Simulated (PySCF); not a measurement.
# C3H6Se: the cost of one run

The runs use PySCF 2.14.0, with density-fitted response routines of our own; the level of theory stands in each step. All values are computed, except where a source is named. Atoms count from 0, in the outputs and in this text.

## (1) The starting structure

10 atoms, charge 0, multiplicity 1; geometry from: GFN2-xTB. The atoms were then displaced at random by about 0.01 Å, so the start is not that level's minimum.

Bonds of the start (Å): C0–C1 1.35, C1–Se2 1.91, Se2–C3 1.92, C0–H4 1.08, C0–H5 1.05, C1–H6 1.08, C3–H7 1.09, C3–H8 1.09, C3–H9 1.10.

## (2) Geometry optimisation at PBE0-D3(BJ)/def2-SVP

What the job is given:

```
{"job": {"xc": "PBE0", "basis": "def2-SVP", "d3": "d3bj", "grid": 1, "shake": 0.01, "kind": "geom"}, "charge": 0, "multiplicity": 1}
C      2.100680    -0.770990     0.163410
C      0.836170    -0.292030     0.230940
Se    -0.302960     0.012750    -1.276710
C     -1.808250     0.652820    -0.274980
H      2.540040    -0.989640    -0.794640
H      2.671020    -0.890980     1.042240
H      0.377470    -0.046900     1.174490
H     -2.169610    -0.128930     0.393340
H     -1.574180     1.549900     0.305730
H     -2.619940     0.883070    -0.984870
```

Launch:

```console
OMP_NUM_THREADS=1 python probes_run.py task.json out
```

This one command runs all jobs of the session in turn.

Q: Estimate the wall time and peak memory of this first job on 1 thread of Intel Xeon at 2.50GHz, shared host.

About 53 s, with a peak of 0.43 GiB.
